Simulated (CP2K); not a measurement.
# CH3BClFO (SMILES OBC(F)Cl): GFN1-xTB

Aim: the vertical ionisation energy of CH3BClFO at GFN1-xTB, from 2 runs. 

The results are computed with CP2K 2026.2.

2 further runs of the same task are left out: 1 that didn't finish, 1 set aside as unsound or not needed.

### Step 1. Starting point

CH3BClFO: 8 atoms, total charge 0, spin state singlet. SMILES: `OBC(F)Cl`. Geometry: relaxed at GFN2-xTB. This is one conformer, not always the lowest.

Bond lengths: O1–B2 1.312 Å, B2–C3 1.617 Å, C3–F4 1.377 Å, C3–Cl5 1.797 Å, O1–H6 0.963 Å, B2–H7 1.167 Å, C3–H8 1.095 Å. Angles: O1–B2–C3 120.6°, B2–C3–F4 111.1°, B2–C3–Cl5 108.3°, F4–C3–Cl5 107.5°, O1–B2–H7 119.2°, C3–B2–H7 120.2°, B2–O1–H6 117.9°, B2–C3–H8 116.9°, F4–C3–H8 106.3°, Cl5–C3–H8 106.3°.

### Step 2. Energy and forces at GFN1-xTB

File calc.inp:

```
&GLOBAL
  PROJECT_NAME calc
  RUN_TYPE ENERGY_FORCE
  PRINT_LEVEL MEDIUM
&END GLOBAL

&FORCE_EVAL
  METHOD QS
  &DFT
    &QS
      METHOD XTB
      EPS_DEFAULT 1.0E-10
      &XTB
        GFN_TYPE TBLITE
        &TBLITE
          METHOD GFN1
        &END TBLITE
        CHECK_ATOMIC_CHARGES F
      &END XTB
    &END QS
    &POISSON
      PERIODIC NONE
      POISSON_SOLVER ANALYTIC
    &END POISSON
    &SCF
      SCF_GUESS ATOMIC
      EPS_SCF 1.0E-07
      MAX_SCF 150
      ADDED_MOS 8
      &DIAGONALIZATION
        ALGORITHM STANDARD
      &END DIAGONALIZATION
      &MIXING
        METHOD DIRECT_P_MIXING
        ALPHA 0.4
      &END MIXING
      &SMEAR ON
        METHOD FERMI_DIRAC
        ELECTRONIC_TEMPERATURE [K] 300
      &END SMEAR
    &END SCF
    &PRINT
      &MOMENTS
        PERIODIC F
        REFERENCE COM
        MAX_MOMENT 1
      &END MOMENTS
      &MO ON
        ENERGIES T
        OCCUPATION_NUMBERS T
        NDIGITS 6
        &EACH
          QS_SCF 0
        &END EACH
        ADD_LAST NUMERIC
      &END MO
      &HIRSHFELD OFF
      &END HIRSHFELD
    &END PRINT
  &END DFT
  &SUBSYS
    &CELL
      ABC 14.9 14.2 15.2
      PERIODIC NONE
    &END CELL
    &COORD
      O     -0.910350     0.220240     1.449220
      B      0.239470     0.191010     0.817500
      C      0.315790    -0.268180    -0.731350
      F     -0.884300    -0.797640    -1.151500
      Cl     0.644950     1.185890    -1.735190
      H     -1.697630    -0.046630     0.963990
      H      1.207500     0.517950     1.381280
      H      1.084570    -1.002630    -0.993940
    &END COORD
    &TOPOLOGY
      &CENTER_COORDINATES
      &END CENTER_COORDINATES
    &END TOPOLOGY
  &END SUBSYS
  &PRINT
    &FORCES ON
    &END FORCES
  &END PRINT
&END FORCE_EVAL
```

Run with:

```sh
$ OMP_NUM_THREADS=1 cp2k.psmp calc.inp > calc.out
```

The program printed:

```text
CP2K| version string:                                       CP2K version 2026.2
 CP2K| Input file name                                                  calc.inp

 GLOBAL| Basis set file name                                           BASIS_SET
 GLOBAL| Potential file name                                           POTENTIAL
 GLOBAL| Coordinate file name                                      __STD_INPUT__
 GLOBAL| Method name                                                        CP2K
 GLOBAL| Project name                                                       calc
 GLOBAL| Run type                                                   ENERGY_FORCE
 GLOBAL| FFT library                                                       FFTW3
 GLOBAL| Diagonalization library                                       ScaLAPACK
 GLOBAL| Global print level                                               MEDIUM
 GLOBAL| Total number of message passing processes                             1
 GLOBAL| Number of threads for this process                                    1
 GLOBAL| CPU model name                                                  UNKNOWN

 CELL| Volume [angstrom^3]:                                          3216.016000
 CELL| Vector a [angstrom]:      14.900     0.000     0.000   |a| =    14.900000
 CELL| Vector b [angstrom]:       0.000    14.200     0.000   |b| =    14.200000
 CELL| Vector c [angstrom]:       0.000     0.000    15.200   |c| =    15.200000
 CELL| Angle (b,c), alpha [degree]:                                    90.000000
 CELL| Angle (a,c), beta  [degree]:                                    90.000000
 CELL| Angle (a,b), gamma [degree]:                                    90.000000
 CELL| Numerically orthorhombic:                                             YES
 CELL| Periodicity                                                          NONE

 GENERATE|  Preliminary Number of Bonds generated:                             0
 GENERATE|  Achieved consistency in connectivity generation.

                  #####   #####        #     #   #     #       #
                 #     # #     #      #    ##### #     #   # #####  ####
                 #     # #           #       #   ###   #       #   #    #
                 #     #  #####     #        #   #  #  #   #   #   ######
                 #   # #       #   #         #   #   # #   #   #   #
                 #    #  #     #  #          #   #  #  # # #   #    #   #
                  #### #  #####  #           #   ###   ##  #   #     ###

                                   GFN1-xTB
                                 Version 0.0

 xTB| Parameter file                                             xTB1_parameters
 xTB| Basis expansion STO-NG                                                   6
 xTB| Basis expansion STO-NG for Hydrogen                                      4
 xTB| Repulsive pair potential accuracy                               0.1000E-09
 xTB| Repulsive enhancement factor                                      0.000000
 xTB| Halogen interaction potential                                            T
 xTB| Halogen interaction potential cutoff radius                         20.000
 xTB| Nonbonded interactions                                                   F
 xTB| vdW potential type:                                              DFTD3(BJ)
 xTB| D3 Dispersion: Parameter                                         dftd3.dat
 xTB| Huckel constants ks kp kd                        1.850     2.250     2.000
 xTB| Huckel constants ksp k2sh                                  2.080     2.850
 xTB| Mataga-Nishimoto exponent                                            2.000
 xTB| Repulsion potential exponent                                         1.500
 xTB| Coordination number scaling kcn(s) kcn(p) kc     0.006    -0.003    -0.005
 xTB| Electronegativity scaling                                           -0.007
 xTB| Halogen potential scaling kxr kx2                          1.300     0.440
 xTB| SCC mixer:                                                       AUTO
 xTB| tblite accuracy:                                                 1.000E+00
 xTB| tblite SCC mixer damping:                                            0.400
 xTB| tblite SCC mixer iterations:                                           250
 xTB| tblite SCC mixer memory:                                               250
 xTB| tblite SCC mixer solver:                                         GVD
 xTB| tblite SCC mixer omega0:                                         1.000E-02
 xTB| tblite SCC mixer min weight:                                     1.000E+00
 xTB| tblite SCC mixer max weight:                                     1.000E+05
 xTB| tblite SCC mixer weight factor:                                  1.000E-02

 ATOMIC KIND INFORMATION

  1. Atomic kind: O                                     Number of atoms:       1

     Orbital Basis Set                                                 O _STO-6G

       Number of orbital shell sets:                                           2
       Number of orbital shells:                                               2
       Number of primitive Cartesian functions:                               12
       Number of Cartesian basis functions:                                    4
       Number of spherical basis functions:                                    4
       Norm type:                                                              3

     AE Potential information for                                         Oxygen
       Gaussian exponent of the core charge distribution:               3.753049
       Electronic configuration (s p d ...):                       2   4   0   0

[... 128 lines left out ...]
 PW_GRID|   Bounds   3             -7       7                Points:          15
 PW_GRID| Volume element (a.u.^3)   6.430         Volume (a.u.^3)     21702.7520
 PW_GRID| Grid span                                                    FULLSPACE

 POISSON| Solver                                                        ANALYTIC
 POISSON| Periodicity                                                       NONE

 Extrapolation method: initial_guess

 Number of electrons:                                                         30
 Number of occupied orbitals:                                                 15
 Number of molecular orbitals:                                                31

 Number of orbital functions:                                                 31
 Number of independent orbital functions:                                     31

 SCF WAVEFUNCTION OPTIMIZATION

  Step     Update method      Time    Convergence         Total energy    Change
  ------------------------------------------------------------------------------
     1 TBLite/Diag 0.40E+00    0.0     0.76807804       -18.7566033364 -1.88E+01
     2 TBLite/Diag 0.40E+00    0.0     0.70327686       -19.2325135304 -4.76E-01
     3 TBLite/Diag 0.40E+00    0.0     0.06798723       -19.2593616935 -2.68E-02
     4 TBLite/Diag 0.40E+00    0.0     0.03423510       -19.2612581706 -1.90E-03
     5 TBLite/Diag 0.40E+00    0.0     0.00340274       -19.2612353951  2.28E-05
     6 TBLite/Diag 0.40E+00    0.0     0.00711323       -19.2612792139 -4.38E-05
     7 TBLite/Diag 0.40E+00    0.0     0.00215278       -19.2612871124 -7.90E-06
     8 TBLite/Diag 0.40E+00    0.0     0.00030171       -19.2612870661  4.64E-08
     9 TBLite/Diag 0.40E+00    0.0     0.00018757       -19.2612871389 -7.28E-08
    10 TBLite/Diag 0.40E+00    0.0     0.00002112       -19.2612871393 -4.11E-10
    11 TBLite/Diag 0.40E+00    0.0     0.00000720       -19.2612871394 -8.28E-11
    12 TBLite/Diag 0.40E+00    0.0     0.00000068       -19.2612871394 -4.58E-13
    13 TBLite/Diag 0.40E+00    0.0     0.00000011       -19.2612871394 -3.91E-14
    14 TBLite/Diag 0.40E+00    0.0     0.00000003       -19.2612871394  1.07E-14

  *** SCF run converged in    14 steps ***

  Core Hamiltonian energy:                                    -19.41475702796689
  Repulsive potential energy:                                   0.09959190152717
  Electrostatic energy:                                         0.05611872838170
  Self-consistent dispersion energy:                            0.00000000000000
  Non-self consistent dispersion energy:                       -0.00224074135571
  Correction for halogen bonding:                               0.00000000000000
  Electronic entropic energy:                                  -0.00000000000000
  Fermi energy:                                                -0.28883539006189

  Total energy:                                               -19.26128713941374
  Total energy (extrapolated to T->0):                        -19.26128713941374

 MULLIKEN POPULATION ANALYSIS

  # Atom   Element   Kind        Atomic population                    Net charge
       1     O          1                 6.510095                     -0.510095
       2     B          2                 2.610732                      0.389268
       3     C          3                 3.784186                      0.215814
[... 4 lines of this table left out ...]
       8     H          6                 0.962500                      0.037500
 # Total charge                          30.000000                      0.000000

 TB_DIPOLE| Dipole type                                             non-periodic
 TB_DIPOLE| Ref. Point [Bohr]      14.51175645      13.80753533      13.47838894
 TB_DIPOLE| Moment [a.u.]           0.20098734      -0.24282586       0.41254225
 TB_DIPOLE| Moment [Debye]          0.51085881      -0.61720171       1.04857770
 TB_DIPOLE| Derivative [a.u.]       0.00000000       0.00000000       0.00000000

 MO| EIGENVALUES AND OCCUPATION NUMBERS
 MO|
 MO|  Index      Eigenvalue [a.u.]        Eigenvalue [eV]             Occupation
 MO|      1              -0.913737             -24.864062               2.000000
 MO|      2              -0.856284             -23.300665               2.000000
 MO|      3              -0.812913             -22.120481               2.000000
[... 27 lines of this table left out ...]
 MO|     31               0.583947              15.890004               0.000000
 MO| Sum:                                                              30.000000
 MO| E(Fermi):           -0.288835 a.u.         -7.859611 eV
 MO| Band gap:            0.188757 a.u.          5.136344 eV

 ENERGY| Total FORCE_EVAL ( QS ) energy [hartree]            -19.261287139413742

 FORCES| Atomic forces [hartree/bohr]
 FORCES|   Atom     x               y               z               |f|
 FORCES|      1 -1.73726344E-02  9.08894038E-04  9.21242192E-03   1.96851018E-02
 FORCES|      2  1.37632412E-02 -5.51864157E-03 -2.02480683E-02   2.50971410E-02
 FORCES|      3 -3.18671094E-03  5.68209844E-03 -1.46827484E-03   6.67811353E-03
[... 5 lines of this table left out ...]
 FORCES| Sum     2.95553512E-16  9.34582273E-17  1.31405303E-16
 FORCES| Total atomic force                                       3.36680372E-16

 MEMORY| Estimated peak process memory [MiB]                                 143

 -------------------------------------------------------------------------------
 ----                             MULTIGRID INFO                            ----
 -------------------------------------------------------------------------------
 total grid count     :          5700              cutoff [a.u.]            1.00

 -------------------------------------------------------------------------------
 -                                                                             -
 -                                T I M I N G                                  -
 -                                                                             -
 -------------------------------------------------------------------------------
 SUBROUTINE                       CALLS  ASD         SELF TIME        TOTAL TIME
                                MAXIMUM       AVERAGE  MAXIMUM  AVERAGE  MAXIMUM
 CP2K                                 1  1.0    0.003    0.003    0.036    0.036
 qs_forces                            1  2.0    0.000    0.000    0.027    0.027
 qs_energies                          1  3.0    0.000    0.000    0.024    0.024
 scf_env_do_scf                       1  4.0    0.000    0.000    0.020    0.020
 scf_env_do_scf_inner_loop           14  5.0    0.001    0.001    0.020    0.020
 qs_scf_new_mos                      14  6.0    0.000    0.000    0.016    0.016
 cp_dbcsr_plus_fm_fm_t               16  7.9    0.000    0.000    0.010    0.010
 calculate_dm_sparse                 15  7.0    0.000    0.000    0.009    0.009
 dbcsr_multiply_generic              16  8.9    0.000    0.000    0.007    0.007
 qs_init_subsys                       1  2.0    0.002    0.002    0.005    0.005
 make_m2s                            32  9.9    0.000    0.000    0.004    0.004
 copy_dbcsr_to_fm                    29  7.4    0.000    0.000    0.003    0.003
 eigensolver                         15  7.0    0.001    0.001    0.003    0.003
 dbcsr_complete_redistribute         61  9.2    0.002    0.002    0.003    0.003
 qs_diis_b_step                      13  7.0    0.000    0.000    0.003    0.003
 -------------------------------------------------------------------------------

 -------------------------------------------------------------------------------
```

Run time: 0.26 s. Hardware: 1 thread of Arm Neoverse V1, shared host.

(Part 1 of 2 ends here.)
